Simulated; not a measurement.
# CO2 (CO2-I): the structure under pressure, part 3 of 4

Aim: for CO2 (CO2-I), follow the structure under pressure.

DFT LDA, scalar-relativistic, plane waves, PAW. The steps go on from the part before.

## 4. Cell and atoms relaxed at 20 GPa

It takes the final geometry of step 3.

input.yaml reads:

```yaml
crystal:
  lattice:
    - [4.8546639831, 0.0, 0.0]
    - [0.0, 4.8546639831, 0.0]
    - [0.0, 0.0, 4.8546639831]
  atoms:
    - { symbol: C, position: [0.0, 0.0, 0.0] }
    - { symbol: C, position: [0.5, 0.0, 0.5] }
    - { symbol: C, position: [0.5, 0.5, 0.0] }
    - { symbol: C, position: [0.0, 0.5, 0.5] }
    - { symbol: O, position: [0.1373978499, 0.1373978499, 0.1373978499] }
    - { symbol: O, position: [0.8626021501, 0.8626021501, 0.8626021501] }
    - { symbol: O, position: [0.3626021501, 0.8626021501, 0.6373978499] }
    - { symbol: O, position: [0.6373978499, 0.1373978499, 0.3626021501] }
    - { symbol: O, position: [0.6373978499, 0.3626021501, 0.8626021501] }
    - { symbol: O, position: [0.3626021501, 0.6373978499, 0.1373978499] }
    - { symbol: O, position: [0.8626021501, 0.6373978499, 0.3626021501] }
    - { symbol: O, position: [0.1373978499, 0.3626021501, 0.6373978499] }
scf:
  occupations: { method: fixed }
output:
  forces: true
  stress: true
  eigenvalues: true
hamiltonian:
  xc: lda
basis:
  ecutwfc: 600
kpoints:
  mp_grid: { grid: [4, 4, 4] }
relax:
  f_tol: 0.003
  max_steps: 60
  cell: { stress_tol: 0.03, p_target: 20 }
```

On the command line:

```console
> dft run input.yaml --threads 3 --pin off --max-ram 8192MiB --backend cpu --events-out ev --progress --plain --runs-dir out
```

What it wrote:

```text
Warning: RAYON_NUM_THREADS=3 ignored (pool sized by the plan → 3); use --threads N
Engine: dft, aarch64-unknown-linux-gnu
Pseudopotentials: kind: paw
Pseudopotential: C, paw, valence charge 4, recommended cutoff 420 eV (normal), C.paw
Pseudopotential: O, paw, valence charge 6, recommended cutoff 420 eV (normal), O.paw
Functional definition: SPW92
  exchange = slater_x
  correlation = pw_c
Crystal: 12 atoms, lattice volume = 114.414 Å³
Basis set: ecut = 600 eV, 3887 PW (Γ)
Bands: 44, of which v1, the nominal top of the filled ones, is band 32 counted from 1 (31 counted from 0)
Symmetry: 24 space group operations
Space group: Pa-3 (ITA 205), of the structure as read, at distance tolerance 4.9e-5 Å
k-points: 11 of 64
Non-local potential: C, projectors of the file, l = 0: 2, l = 1: 2, l = 2: 1
Non-local potential: O, projectors of the file, l = 0: 2, l = 1: 2, l = 2: 1
PAW form: soft (Blöchl's): semilocal exchange-correlation on the pseudo side does not see the compensation charge
PAW frozen core: C, regenerated for the run's functional, and the local potential with it (the file was generated under x = pbe(κ = 0.804, μ = 0.2195149727645171), c = pbe(β = 0.06672455060314922))
PAW frozen core: O, regenerated for the run's functional, and the local potential with it (the file was generated under x = pbe(κ = 0.804, μ = 0.2195149727645171), c = pbe(β = 0.06672455060314922))
PAW one-centre angular grid: C, 110 points (default); XC on 64 Gauss nodes
PAW one-centre angular grid: O, 110 points (default); XC on 64 Gauss nodes
Initial density: superposition of atomic densities (neutral atoms: chi_scale 0, normalization atom), corrected by the library's trained network
Initial wavefunctions: pseudopotential atomic-orbital guess
Functional: x = slater, c = lda
SCF iter   1: F=—  HF=-5407.597346 eV  |F-HF|=—  |Δ(HF+E_count)|=         —  Δρ=1.86e-2  dr2=2.98e-1  ethr=1.77e-3  ⟨swp⟩=5.5  Hψ=1899  notcnv=0  defer=100
preconditioner: auto → Resta (q_TF=auto, 2.477 Å⁻¹)  ε∞=3.8  [insulator: Δε(μ)=6.924 eV  Ē_g=16.658 eV  n_scr=26 (ndim 8)  ℏωp=27.8 eV  f_vac=0.030  ε∞_Penn≈3.8]
SCF iter   2: F=—  HF=-5407.521304 eV  |F-HF|=—  |Δ(HF+E_count)|=   7.60e-2  Δρ=5.07e-3  dr2=1.50e-2  ethr=4.66e-4  ⟨swp⟩=2.0  Hψ=900  notcnv=0  defer=102
SCF iter   3: F=—  HF=-5407.518894 eV  |F-HF|=—  |Δ(HF+E_count)|=   2.41e-3  Δρ=2.63e-3  dr2=4.70e-3  ethr=2.34e-5  ⟨swp⟩=2.8  Hψ=806  notcnv=0  defer=103
SCF iter   4: F=—  HF=-5407.518218 eV  |F-HF|=—  |Δ(HF+E_count)|=   6.76e-4  Δρ=7.95e-4  dr2=5.14e-4  ethr=7.34e-6  ⟨swp⟩=1.0  Hψ=440  notcnv=0  defer=103
SCF iter   5: F=—  HF=-5407.518183 eV  |F-HF|=—  |Δ(HF+E_count)|=   3.43e-5  Δρ=1.50e-4  dr2=1.06e-5  ethr=8.02e-7  ⟨swp⟩=2.1  Hψ=711  notcnv=0  defer=56
SCF iter   6: F=—  HF=-5407.518187 eV  |F-HF|=—  |Δ(HF+E_count)|=   3.23e-6  Δρ=3.07e-5  dr2=8.55e-7  ethr=1.66e-8  ⟨swp⟩=2.3  Hψ=734  notcnv=0  defer=44
SCF iter   7: F=-5407.518187 eV  HF=-5407.518187 eV  |F-HF|=7.19e-10  |Δ(HF+E_count)|=   2.62e-7  Δρ=5.28e-6  dr2=2.30e-8  ethr=1.56e-10  ⟨swp⟩=11.8  Hψ=2636  notcnv=0
SCF 1 converged in 7 iterations: F = -5407.518187 eV  dr2 = 2.30e-8
relax step   1: F+E_penalty+E_count = -5407.51818689 eV  Δ(F+E_penalty+E_count) = +0.000e0 eV  max|allowed force component| = 1.118e-3 eV/Å  Δτ_max = 0.0000 Å  P = +10.005 GPa  Ω = 114.414 Å³  (7 SCF iters, dr2 threshold 1.00e-7 eV, accepted)
Crystal: 12 atoms, lattice volume = 98.479 Å³
Basis set: ecut = 600 eV, 3287 PW (Γ)
Initial density: handed on by an earlier stage of this run
Initial wavefunctions: those handed on with the density
iter 1 solved again at ethr=5.20e-4 eV; its pass at ethr=3.10e-3 eV (dr2=3.33e-1 eV) is discarded
SCF iter   1: F=—  HF=-5405.974718 eV  |F-HF|=—  |Δ(HF+E_count)|=         —  Δρ=2.23e-2  dr2=3.29e-1  ethr=5.20e-4  ⟨swp⟩=1.2  Hψ=2104  notcnv=0  defer=90
preconditioner: auto → Resta (q_TF=auto, 2.539 Å⁻¹)  ε∞=4.0  [insulator: Δε(μ)=6.795 eV  Ē_g=17.291 eV  n_scr=26 (ndim 8)  ℏωp=29.9 eV  f_vac=0.006  ε∞_Penn≈4.0]
SCF iter   2: F=—  HF=-5405.874544 eV  |F-HF|=—  |Δ(HF+E_count)|=   1.00e-1  Δρ=9.92e-3  dr2=4.73e-2  ethr=5.15e-4  ⟨swp⟩=2.0  Hψ=779  notcnv=0  defer=102
SCF iter   3: F=—  HF=-5405.859734 eV  |F-HF|=—  |Δ(HF+E_count)|=   1.48e-2  Δρ=3.66e-3  dr2=8.17e-3  ethr=7.38e-5  ⟨swp⟩=2.5  Hψ=772  notcnv=0  defer=102
SCF iter   4: F=—  HF=-5405.857571 eV  |F-HF|=—  |Δ(HF+E_count)|=   2.16e-3  Δρ=6.94e-4  dr2=2.25e-4  ethr=1.28e-5  ⟨swp⟩=2.1  Hψ=778  notcnv=0  defer=103
SCF iter   5: F=—  HF=-5405.857626 eV  |F-HF|=—  |Δ(HF+E_count)|=   5.51e-5  Δρ=1.12e-4  dr2=6.92e-6  ethr=3.51e-7  ⟨swp⟩=2.5  Hψ=700  notcnv=0  defer=66
SCF iter   6: F=-5405.857628 eV  HF=-5405.857628 eV  |F-HF|=3.14e-8  |Δ(HF+E_count)|=   1.62e-6  Δρ=2.87e-5  dr2=2.07e-7  ethr=1.87e-9  ⟨swp⟩=10.8  Hψ=2501  notcnv=0
SCF 2 converged in 6 iterations: F = -5405.857628 eV  dr2 = 2.07e-7
relax step   2: F+E_penalty+E_count = -5405.85762773 eV  Δ(F+E_penalty+E_count) = +1.661e0 eV  max|allowed force component| = 1.792e-2 eV/Å  Δτ_max = 0.0534 Å  P = +25.734 GPa  Ω = 98.479 Å³  energy of the carried Pulay correction = +4.085e-3 eV  (6 SCF iters, dr2 threshold 1.20e-6 eV, accepted)
Crystal: 12 atoms, lattice volume = 103.660 Å³
Basis set: ecut = 600 eV, 3431 PW (Γ)
iter 1 solved again at ethr=8.93e-5 eV; its pass at ethr=3.10e-3 eV (dr2=5.72e-2 eV) is discarded
SCF iter   1: F=—  HF=-5406.592066 eV  |F-HF|=—  |Δ(HF+E_count)|=         —  Δρ=8.31e-3  dr2=5.21e-2  ethr=8.93e-5  ⟨swp⟩=2.0  Hψ=1990  notcnv=0  defer=50
preconditioner: auto → Resta (q_TF=auto, 2.518 Å⁻¹)  ε∞=3.9  [insulator: Δε(μ)=6.777 eV  Ē_g=16.998 eV  n_scr=26 (ndim 8)  ℏωp=29.2 eV  f_vac=0.017  ε∞_Penn≈3.9]
SCF iter   2: F=—  HF=-5406.576061 eV  |F-HF|=—  |Δ(HF+E_count)|=   1.60e-2  Δρ=3.63e-3  dr2=7.30e-3  ethr=8.13e-5  ⟨swp⟩=2.0  Hψ=795  notcnv=0  defer=103
SCF iter   3: F=—  HF=-5406.573820 eV  |F-HF|=—  |Δ(HF+E_count)|=   2.24e-3  Δρ=1.37e-3  dr2=1.33e-3  ethr=1.14e-5  ⟨swp⟩=2.6  Hψ=799  notcnv=0  defer=103
SCF iter   4: F=—  HF=-5406.573483 eV  |F-HF|=—  |Δ(HF+E_count)|=   3.37e-4  Δρ=2.84e-4  dr2=4.09e-5  ethr=2.08e-6  ⟨swp⟩=2.0  Hψ=802  notcnv=0  defer=103
SCF iter   5: F=—  HF=-5406.573491 eV  |F-HF|=—  |Δ(HF+E_count)|=   8.26e-6  Δρ=4.46e-5  dr2=1.23e-6  ethr=6.39e-8  ⟨swp⟩=2.5  Hψ=662  notcnv=0  defer=44
SCF iter   6: F=-5406.573491 eV  HF=-5406.573491 eV  |F-HF|=1.84e-8  |Δ(HF+E_count)|=   3.28e-7  Δρ=1.28e-5  dr2=4.90e-8  ethr=1.87e-9  ⟨swp⟩=9.4  Hψ=2218  notcnv=0
SCF 3 converged in 6 iterations: F = -5406.573491 eV  dr2 = 4.90e-8
relax step   3: F+E_penalty+E_count = -5406.57349115 eV  Δ(F+E_penalty+E_count) = -7.159e-1 eV  max|allowed force component| = 1.995e-2 eV/Å  Δτ_max = 0.0178 Å  P = +18.915 GPa  Ω = 103.660 Å³  energy of the carried Pulay correction = +2.691e-3 eV  (6 SCF iters, dr2 threshold 1.20e-6 eV, accepted)
Crystal: 12 atoms, lattice volume = 102.884 Å³
Basis set: ecut = 600 eV, 3407 PW (Γ)
iter 1 solved again at ethr=2.05e-6 eV; its pass at ethr=3.10e-3 eV (dr2=1.31e-3 eV) is discarded
SCF iter   1: F=—  HF=-5406.479717 eV  |F-HF|=—  |Δ(HF+E_count)|=         —  Δρ=1.23e-3  dr2=1.11e-3  ethr=2.05e-6  ⟨swp⟩=2.3  Hψ=1706  notcnv=0  defer=102
preconditioner: auto → Resta (q_TF=auto, 2.521 Å⁻¹)  ε∞=3.9  [insulator: Δε(μ)=6.808 eV  Ē_g=17.061 eV  n_scr=26 (ndim 8)  ℏωp=29.3 eV  f_vac=0.013  ε∞_Penn≈3.9]
SCF iter   2: F=—  HF=-5406.479387 eV  |F-HF|=—  |Δ(HF+E_count)|=   3.29e-4  Δρ=5.22e-4  dr2=1.51e-4  ethr=1.74e-6  ⟨swp⟩=2.0  Hψ=817  notcnv=0  defer=103
SCF iter   3: F=—  HF=-5406.479339 eV  |F-HF|=—  |Δ(HF+E_count)|=   4.84e-5  Δρ=1.98e-4  dr2=2.80e-5  ethr=2.36e-7  ⟨swp⟩=2.0  Hψ=719  notcnv=0  defer=103
SCF iter   4: F=-5406.479332 eV  HF=-5406.479332 eV  |F-HF|=1.82e-7  |Δ(HF+E_count)|=   7.42e-6  Δρ=3.95e-5  dr2=8.20e-7  ethr=1.87e-9  ⟨swp⟩=8.5  Hψ=2852  notcnv=0
SCF 4 converged in 4 iterations: F = -5406.479332 eV  dr2 = 8.20e-7
relax step   4: F+E_penalty+E_count = -5406.47933177 eV  Δ(F+E_penalty+E_count) = +9.416e-2 eV  max|allowed force component| = 6.386e-3 eV/Å  Δτ_max = 0.0025 Å  P = +19.885 GPa  Ω = 102.884 Å³  energy of the carried Pulay correction = +2.896e-3 eV  (4 SCF iters, dr2 threshold 1.20e-6 eV, accepted)
Crystal: 12 atoms, lattice volume = 102.826 Å³
iter 1 solved again at ethr=2.40e-8 eV; its pass at ethr=3.10e-3 eV (dr2=1.54e-5 eV) is discarded
SCF iter   1: F=—  HF=-5406.472191 eV  |F-HF|=—  |Δ(HF+E_count)|=         —  Δρ=1.18e-4  dr2=1.28e-5  ethr=2.40e-8  ⟨swp⟩=2.5  Hψ=1650  notcnv=0  defer=44
preconditioner: auto → Resta (q_TF=auto, 2.521 Å⁻¹)  ε∞=3.9  [insulator: Δε(μ)=6.803 eV  Ē_g=17.061 eV  n_scr=26 (ndim 8)  ℏωp=29.3 eV  f_vac=0.013  ε∞_Penn≈3.9]
SCF iter   2: F=—  HF=-5406.472187 eV  |F-HF|=—  |Δ(HF+E_count)|=   3.66e-6  Δρ=5.78e-5  dr2=2.62e-6  ethr=2.00e-8  ⟨swp⟩=2.5  Hψ=810  notcnv=0  defer=44
SCF iter   3: F=—  HF=-5406.472186 eV  |F-HF|=—  |Δ(HF+E_count)|=   6.19e-7  Δρ=2.07e-5  dr2=4.20e-7  ethr=4.10e-9  ⟨swp⟩=2.1  Hψ=808  notcnv=0  defer=44
SCF iter   4: F=-5406.472186 eV  HF=-5406.472186 eV  |F-HF|=8.19e-9  |Δ(HF+E_count)|=   5.75e-8  Δρ=5.76e-6  dr2=2.17e-8  ethr=5.13e-11  ⟨swp⟩=5.9  Hψ=2549  notcnv=0
SCF 5 converged in 4 iterations: F = -5406.472186 eV  dr2 = 2.17e-8
relax step   5: F+E_penalty+E_count = -5406.47218624 eV  Δ(F+E_penalty+E_count) = +7.146e-3 eV  max|allowed force component| = 4.541e-4 eV/Å  Δτ_max = 0.0001 Å  P = +20.002 GPa  Ω = 102.826 Å³  energy of the carried Pulay correction = +2.911e-3 eV  (4 SCF iters, dr2 threshold 3.28e-8 eV, accepted)
Initial wavefunctions: pseudopotential atomic-orbital guess (no wavefunctions were taken with the density)
iter 1 solved again at ethr=9.22e-8 eV; its pass at ethr=3.10e-3 eV (dr2=5.90e-5 eV) is discarded
SCF iter   1: F=—  HF=-5406.469392 eV  |F-HF|=—  |Δ(HF+E_count)|=         —  Δρ=1.63e-4  dr2=1.90e-6  ethr=9.22e-8  ⟨swp⟩=3.7  Hψ=3082  notcnv=0  defer=103
preconditioner: auto → Resta (q_TF=auto, 2.521 Å⁻¹)  ε∞=3.9  [insulator: Δε(μ)=6.803 eV  Ē_g=17.066 eV  n_scr=26 (ndim 8)  ℏωp=29.3 eV  f_vac=0.014  ε∞_Penn≈3.9]
SCF iter   2: F=—  HF=-5406.469394 eV  |F-HF|=—  |Δ(HF+E_count)|=   1.91e-6  Δρ=8.40e-5  dr2=5.10e-7  ethr=2.97e-9  ⟨swp⟩=1.5  Hψ=457  notcnv=0  defer=95
SCF iter   3: F=—  HF=-5406.469394 eV  |F-HF|=—  |Δ(HF+E_count)|=   7.01e-7  Δρ=2.28e-6  dr2=4.25e-9  ethr=7.96e-10  ⟨swp⟩=1.1  Hψ=442  notcnv=0  defer=95
SCF iter   4: F=—  HF=-5406.469394 eV  |F-HF|=—  |Δ(HF+E_count)|=  9.55e-11  Δρ=8.93e-7  dr2=3.42e-10  ethr=6.65e-12  ⟨swp⟩=2.3  Hψ=796  notcnv=0  defer=94
SCF iter   5: F=—  HF=-5406.469394 eV  |F-HF|=—  |Δ(HF+E_count)|=  1.03e-10  Δρ=2.81e-7  dr2=6.28e-11  ethr=1.00e-12  ⟨swp⟩=11.5  Hψ=2662  notcnv=0
SCF iter   6: F=-5406.469394 eV  HF=-5406.469394 eV  |F-HF|=9.09e-13  |Δ(HF+E_count)|=  6.37e-12  Δρ=7.44e-8  dr2=5.71e-12  ethr=1.00e-12  ⟨swp⟩=4.0  Hψ=1490  notcnv=0
SCF 6 converged in 6 iterations: F = -5406.469394 eV  dr2 = 5.71e-12
relax step   6: F+E_penalty+E_count = -5406.46939439 eV  Δ(F+E_penalty+E_count) = +2.792e-3 eV  max|allowed force component| = 1.787e-3 eV/Å  Δτ_max = 0.0000 Å  P = +20.009 GPa  Ω = 102.826 Å³  stress off target by 8.55e-3 GPa  SCF on the basis re-selected at this cell (its energy is not comparable with the rows above)  (6 SCF iters)
basis re-selected at this cell: Δ(F+E_penalty+E_count) = +2.792e-3 eV, ΔP = +0.006 GPa vs the last step (what re-selecting the basis moved, of the pressure what is left beyond the Pulay correction that the steps carried, after the strain that the cell walked since its last selection, with what the two solves' SCF thresholds leave and, on support functions, any second-order correction that the steps lacked; it is no measure of the basis error at this ecutwfc). This SCF's stress stands 8.55e-3 GPa from its target on what of the cell is left free (relax.cell.stress_tol is 3.00e-2 GPa) and its largest allowed force component is 1.79e-3 eV/Å (relax.f_tol is 3.00e-3 eV/Å): within both
SCF converged after 6 iterations
Free energy (F): -5406.469394 eV
Harris-Foulkes:  -5406.469394 eV  (|F-HF|=9.09e-13)
Internal energy: -5406.469394 eV  (E = F + TS)
E sigma→0 (E₀):  -5406.469394 eV
Fermi energy:    3.076352 eV
--- Per-component energies (eV) ---
  E_band       = -312.167349
  E_kinetic    = 1757.482201
  E_local      = -3478.006611  (includes V_loc(G=0)·N_el)
  E_nonlocal   = 527.296602
  E_hartree    = 1090.242824
  E_xc         = -758.216310
  E_vxc        = -966.520881  (∫ρ·V_xc dr)
  E_paw        = -1551.294209  (= ΣΔE_a)
  E_vpaw       = -332.909045  (= ΣTr[D̂ρ^β])
  E_aug_tail   = 0.004844  (compensation charges beyond the density's cutoff)
  E_ewald      = -2995.005437
  E_core_change = 1.026702  (= ΣΔE_core)
  E_smearing   = -0.000000  (= −TS)
  E_closure    = 0.000000  (closes the sum)
  Σ components = -5406.469394   (vs F -5406.469394, Δ=0.00e0)
--- Forces (eV/Å), atoms counted from 1 ---
  atom   1  C      0.00000000    -0.00000000    -0.00000000
  atom   2  C      0.00000000     0.00000000    -0.00000000
  atom   3  C      0.00000000     0.00000000    -0.00000000
  atom   4  C      0.00000000    -0.00000000     0.00000000
  atom   5  O      0.00178743     0.00178743     0.00178743
  atom   6  O     -0.00178743    -0.00178743    -0.00178743
  atom   7  O     -0.00178743    -0.00178743     0.00178743
  atom   8  O      0.00178743     0.00178743    -0.00178743
  atom   9  O      0.00178743    -0.00178743    -0.00178743
  atom  10  O     -0.00178743     0.00178743     0.00178743
  atom  11  O     -0.00178743     0.00178743    -0.00178743
  atom  12  O      0.00178743    -0.00178743     0.00178743
  max |Σ_I F_I| component: 9.76e-18 eV/Å
--- Stress (GPa, compression-positive) ---
       20.008551       0.000000      -0.000000
        0.000000      20.008551       0.000000
       -0.000000       0.000000      20.008551
  P = ⅓ Tr σ = 20.0086 GPa (200.086 kbar)
--- Band table (eV; the first three rows and the last of 11) ---
  k-point 0: bands = ["-18.8653", "-17.5580", "-17.5580", "-17.5580", "-17.0501", "-17.0501", "-17.0501", "-16.6645", "-4.0229", "-4.0229", "-4.0229", "-3.2607", "-3.2607", "-3.2607", "-2.1743", "-2.1675", "-2.1675", "-1.3241", "-1.2055", "-1.2055", "-1.2055", "0.3004", "0.3004", "0.3004", "0.5126", "0.5126", "0.5126", "2.4161", "2.4161", "2.4161", "3.0764", "3.0764", "10.1828", "10.1828", "10.1828", "11.0149", "11.1819", "11.1819", "12.3890", "12.3890", "12.3890", "15.5057", "15.5057", "15.5057"]
  k-point 1: bands = ["-18.7228", "-17.8512", "-17.5586", "-17.5577", "-17.0112", "-16.9909", "-16.9590", "-16.7190", "-4.1403", "-4.0307", "-3.9564", "-3.6958", "-2.9776", "-2.9330", "-2.4516", "-2.2712", "-1.7921", "-1.6474", "-1.3747", "-1.2941", "-0.9819", "-0.0738", "0.0005", "0.0951", "0.8992", "1.0537", "1.2826", "2.3749", "2.3982", "2.6384", "2.6900", "3.0590", "10.0392", "10.3481", "10.3737", "10.7395", "11.1429", "11.7266", "11.9053", "12.1385", "12.2016", "14.7527", "15.7924", "15.8363"]
  k-point 2: bands = ["-18.3391", "-18.3391", "-17.5582", "-17.5582", "-16.9434", "-16.9434", "-16.8528", "-16.8528", "-4.1018", "-4.1018", "-3.9392", "-3.9392", "-2.7059", "-2.7059", "-2.3728", "-2.3728", "-2.0920", "-2.0920", "-1.0995", "-1.0995", "-0.6551", "-0.6551", "-0.1745", "-0.1745", "1.7742", "1.7742", "1.8683", "1.8683", "2.1699", "2.1699", "2.9389", "2.9389", "10.1069", "10.1069", "10.6772", "10.6772", "11.2764", "11.2764", "11.8604", "11.8604", "13.1789", "13.1789", "16.1133", "16.1133"]
  k-point 10: bands = ["-17.8952", "-17.8952", "-17.8952", "-17.8952", "-16.9804", "-16.9804", "-16.9804", "-16.9804", "-4.1462", "-4.1462", "-4.1462", "-4.1462", "-2.9564", "-2.9564", "-2.9564", "-2.9564", "-0.5527", "-0.5527", "-0.5527", "-0.5527", "-0.4061", "-0.4061", "-0.4061", "-0.4061", "1.8630", "1.8630", "1.8630", "1.8630", "2.1004", "2.1004", "2.1004", "2.1004", "9.9758", "9.9758", "9.9758", "9.9758", "12.2752", "12.2752", "12.2752", "12.2752", "14.1883", "14.1883", "14.1883", "14.1883"]
--- Relaxed structure (5 steps of the walk, 5 accepted, 1 SCFs on fresh bases) ---
  F+E_penalty+E_count = -5406.46939439 eV   max|allowed force component| = 1.787e-3 eV/Å   (the final SCF, on the basis selected at the relaxed cell)
  cell:  # Å, volume = 102.8264 Å³
    - [4.684912684017392, 1.2323945467052905e-32, -1.4163609799347796e-33]
    - [8.086899589400988e-33, 4.684912684017392, 0.0]
    - [-1.4163609799347796e-33, 0.0, 4.684912684017392]
  atoms:
    - { symbol: C, position: [6.253298052197819e-19, 8.561062809556552e-20, -4.838861588010194e-20] }
    - { symbol: C, position: [0.49999999999999994, 8.561062809556534e-20, 0.49999999999999994] }
    - { symbol: C, position: [0.49999999999999994, 0.49999999999999994, -4.8388615880102146e-20] }
    - { symbol: C, position: [6.253298052197816e-19, 0.49999999999999994, 0.49999999999999994] }
    - { symbol: O, position: [0.1419398765002956, 0.1419398765002956, 0.1419398765002956] }
    - { symbol: O, position: [0.8580601234997042, 0.8580601234997042, 0.8580601234997042] }
    - { symbol: O, position: [0.3580601234997044, 0.8580601234997042, 0.6419398765002955] }
    - { symbol: O, position: [0.6419398765002955, 0.1419398765002956, 0.3580601234997044] }
    - { symbol: O, position: [0.6419398765002955, 0.3580601234997044, 0.8580601234997042] }
    - { symbol: O, position: [0.3580601234997044, 0.6419398765002955, 0.1419398765002956] }
    - { symbol: O, position: [0.8580601234997042, 0.6419398765002955, 0.3580601234997044] }
    - { symbol: O, position: [0.1419398765002956, 0.3580601234997044, 0.6419398765002955] }
```

Run time: 12 s. Hardware: 3 threads of Arm Neoverse V1, shared host; peak memory 0.47 GiB.

The steps of the relaxation:

| step | E - E(step 1) (eV/cell) | largest force component (eV/Å) | pressure (GPa) | volume (Å³) |
| --- | --- | --- | --- | --- |
| 1 | 0.0000 | 0.0011 | 10.01 | 114.41 |
| 2 | 1.6606 | 0.0179 | 25.73 | 98.48 |
| 3 | 0.9447 | 0.0200 | 18.92 | 103.66 |
| 4 | 1.0389 | 0.0064 | 19.89 | 102.88 |
| 5 | 1.0460 | 0.0005 | 20.00 | 102.83 |
| 6 | 1.0488 | 0.0018 | 20.01 | 102.83 |

Step 1 is the start. Step 6 repeats the geometry before it on a plane-wave basis chosen anew for that cell, so its energy need not be comparable with the rows above.

«Before» is this run's own start.

|  | before | after | change |
| --- | --- | --- | --- |
| a (Å) | 4.855 | 4.685 | -3.5 % |
| b (Å) | 4.855 | 4.685 | -3.5 % |
| c (Å) | 4.855 | 4.685 | -3.5 % |
| volume (Å³/atom) | 9.53 | 8.57 | -10.1 % |
| shortest distance (Å) | 1.155 | 1.152 | -0.3 % |
| space group (0.01 Å) | Pa-3 | Pa-3 | same |

Forces and stress were held to the start's 24 operations: a distortion of lower symmetry was not tested.

(Continued in part 4 of 4.)
